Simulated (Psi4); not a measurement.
# SVWN5/aug-cc-pVTZ run of GeH2 (SMILES [H][Ge][H])

What is the vertical electron affinity of GeH2 at SVWN5/aug-cc-pVTZ? 

The results are computed with Psi4 1.11.

3 further runs of the same task are left out: 3 set aside as unsound or not needed.

**1. The system as given**

The species is GeH2 (3 atoms), meant as a singlet with charge 0. As SMILES, `[H][Ge][H]`. The shape comes from GFN2-xTB, which is rough for such elements, and wasn't checked as a minimum.

Bond lengths: Ge1–H2 1.609 Å, Ge1–H3 1.607 Å. Angles: H2–Ge1–H3 86.5°.

**2. Energy and gradient at SVWN5/aug-cc-pVTZ**

The input, job.dat:

```
memory 1.6 GB

molecule molecule1 {
  0 1
  Ge     0.004590    -0.009050    -0.781020
  H      1.098840    -0.017820     0.398440
  H     -1.103430     0.026870     0.382580
  symmetry c1
  no_reorient
  no_com
}

set globals {
  basis aug-cc-pVTZ
  reference rks
  puream true
  e_convergence 1e-09
  d_convergence 1e-08
  scf_type pk
  dft_radial_points 99
  dft_spherical_points 590
}

e, wfn = gradient('scf', dft_functional={"name": "SVWN5", "x_functionals": {"LDA_X": {}}, "c_functionals": {"LDA_C_VWN": {}}}, return_wfn=True)
```

On the command line:

```sh
$ psi4 job.dat job.out -n 1
```

job.out:

```text
[...]
  Running in c1 symmetry.
[...]
  Nuclear repulsion =   21.301569509305622
[...]
  Multiplicity = 1
[...]
  Nalpha       = 17
  Nbeta        = 17
[...]
    Number of basis functions: 105
[...]
   @RKS iter   1: -2073.71164237235780   -1.95441e+00   2.12314e-02 DIIS/ADIIS
[...]
   @RKS iter  11: -2075.00524207752778   -1.50067e-11   1.11223e-09 DIIS
[...]
    Orbital Energies [Eh]
    ---------------------
    Doubly Occupied:
       1A   -396.348097     2A    -49.113920     3A    -43.787615
       4A    -43.783278     5A    -43.782457     6A     -5.955385
       7A     -4.198082     8A     -4.184346     9A     -4.181715
      10A     -1.119881    11A     -1.116461    12A     -1.114447
      13A     -1.106024    14A     -1.104029    15A     -0.479067
      16A     -0.273912    17A     -0.225764
[...]
  @RKS Final Energy: -2075.00524207752778
   => Energetics <=
    Nuclear Repulsion Energy =             21.3015695093056223
    One-Electron Energy =               -2937.1945682394666619
    Two-Electron Energy =                 917.3505569394652639
    DFT Exchange-Correlation Energy =     -76.4628002868315377
    Empirical Dispersion Energy =           0.0000000000000000
    VV10 Nonlocal Energy =                  0.0000000000000000
    Total Energy =                      -2075.0052420775277824
[...]
 Multipole Moments:
 ------------------------------------------------------------------------------------
     Multipole            Electronic (a.u.)      Nuclear  (a.u.)        Total (a.u.)
 ------------------------------------------------------------------------------------
 L = 1.  Multiply by 2.5417464519 to convert [e a0] to [Debye]
 Dipole X            :         -0.2695084            0.2688891           -0.0006192
 Dipole Y            :          0.5290617           -0.5301627           -0.0011009
 Dipole Z            :         45.6562273          -45.7533309           -0.0971035
 Magnitude           :                                                    0.0971118
[...]
  -Total Gradient:
     Atom            X                  Y                   Z
    ------   -----------------  -----------------  -----------------
       1       -0.000251237527    -0.000062899215    -0.005931302796
       2       -0.000266950201     0.000041156216     0.003114583640
       3        0.000518513495     0.000021727843     0.002815976518
[...]
```

It took 44 s on 1 thread of Intel Xeon 6975P-C (Granite Rapids), shared host; peak memory 1.4 GiB.

**3. The doublet anion**

The input, job.py:

```python
import psi4

psi4.set_memory('1600 MB')
psi4.set_num_threads(1)
psi4.core.set_output_file('geh2.out', False)

molecule = psi4.geometry("""
-1 2
Ge     0.004590    -0.009050    -0.781020
H      1.098840    -0.017820     0.398440
H     -1.103430     0.026870     0.382580
symmetry c1
""")

options = {'basis': 'aug-cc-pVTZ', 'reference': 'uks', 'puream': True, 'e_convergence': 1e-09, 'd_convergence': 1e-08, 'scf_type': 'pk', 'dft_radial_points': 99, 'dft_spherical_points': 590, 'maxiter': 200}
psi4.set_options(options)

result, w = psi4.gradient('scf', dft_functional={"name": "SVWN5", "x_functionals": {"LDA_X": {}}, "c_functionals": {"LDA_C_VWN": {}}}, molecule=molecule, return_wfn=True)
psi4.oeprop(w, 'DIPOLE', 'MAYER_INDICES', 'LOWDIN_CHARGES', title='SCF')
print('gradient / Eh bohr^-1')
print(result.np.round(6))
print(f'energy = {w.energy():.10f} Eh')
```

On the command line:

```sh
$ python job.py
```

geh2.out:

```text
[...]
  Running in c1 symmetry.
[...]
  Nuclear repulsion =   21.301569509305626
[...]
  Multiplicity = 2
[...]
  Nalpha       = 18
  Nbeta        = 17
[...]
    Number of basis functions: 105
[...]
   @UKS iter   1: -2073.32733038255628   -1.57010e+00   2.28651e-02 ADIIS/DIIS
[...]
   @UKS iter  12: -2075.05289650226177   -4.54747e-11   7.41381e-09 DIIS
[...]
   @S^2 Observed:                7.515669490E-01
[...]
    Orbital Energies [Eh]
    ---------------------
    Alpha Occupied:
       1A   -396.094411     2A    -48.860854     3A    -43.532588
       4A    -43.531127     5A    -43.530441     6A     -5.702283
       7A     -3.938341     8A     -3.934531     9A     -3.932288
      10A     -0.862711    11A     -0.861487    12A     -0.859744
      13A     -0.858826    14A     -0.856628    15A     -0.251092
      16A     -0.060281    17A     -0.011635    18A      0.050943
    Alpha Virtual:
      19A      0.102197    20A      0.124645    21A      0.126563
      22A      0.134180    23A      0.141713    24A      0.177950
      25A      0.202455    26A      0.207199    27A      0.210092
[...]
  @UKS Final Energy: -2075.05289650226177
   => Energetics <=
    Nuclear Repulsion Energy =             21.3015695093056259
    One-Electron Energy =               -2945.6525944692466510
    Two-Electron Energy =                 925.9378494575760215
    DFT Exchange-Correlation Energy =     -76.6397209998966957
    Empirical Dispersion Energy =           0.0000000000000000
    VV10 Nonlocal Energy =                  0.0000000000000000
    Total Energy =                      -2075.0528965022617740
[...]
  -Total Gradient:
     Atom            X                  Y                   Z
    ------   -----------------  -----------------  -----------------
       1        0.000267872442    -0.000206430320     0.000000000000
       2        0.004007820071     0.000216068240     0.000000000000
       3       -0.004276010024    -0.000010461254     0.000000000000
[...]
 Multipole Moments:
 ------------------------------------------------------------------------------------
     Multipole            Electronic (a.u.)      Nuclear  (a.u.)        Total (a.u.)
 ------------------------------------------------------------------------------------
 L = 1.  Multiply by 2.5417464519 to convert [e a0] to [Debye]
 Dipole X            :         -0.0153867            0.0148500           -0.0005367
 Dipole Y            :         -2.7663093            2.4299087           -0.3364006
 Dipole Z            :         -0.0000000           -0.0000000           -0.0000000
 Magnitude           :                                                    0.3364010
[...]
```

Standard output:

```text
gradient / Eh bohr^-1
[[ 2.680e-04 -2.060e-04  0.000e+00]
 [ 4.008e-03  2.160e-04  0.000e+00]
 [-4.276e-03 -1.000e-05  0.000e+00]]
energy = -2075.0528965023 Eh
```

Wall time 47 s (1 thread of Intel Xeon 6975P-C (Granite Rapids), shared host); peak memory 1.4 GiB.

**4. Results**

At SVWN5/aug-cc-pVTZ:

```
                                         quantity           value
                       singlet GeH2: total energy  -2075.00524 Eh
                      singlet GeH2: dipole moment          0.25 D
                        singlet GeH2: HOMO energy        -6.14 eV
                        singlet GeH2: LUMO energy        -4.24 eV
                      singlet GeH2: HOMO–LUMO gap         1.90 eV
           singlet GeH2: largest force on an atom      0.305 eV/Å
                      doublet anion: total energy  -2075.05290 Eh
doublet anion: HOMO energy (highest over α and β)         1.39 eV
 doublet anion: LUMO energy (lowest over α and β)         2.12 eV
                              doublet anion: ⟨S²⟩           0.752
          doublet anion: largest force on an atom      0.220 eV/Å
vertical electron affinity (to the doublet anion)        1.297 eV
```

What this shows: At fixed nuclei the extra electron is bound by 1.30 eV (125 kJ/mol). The largest force (singlet GeH2) is 0.31 eV/Å: the shape isn't a stationary point for this species at this level. The HOMO (doublet anion) lies at positive energy, 1.39 eV, as semi-local functionals often give for anions; only total energies tell whether the electron is bound.
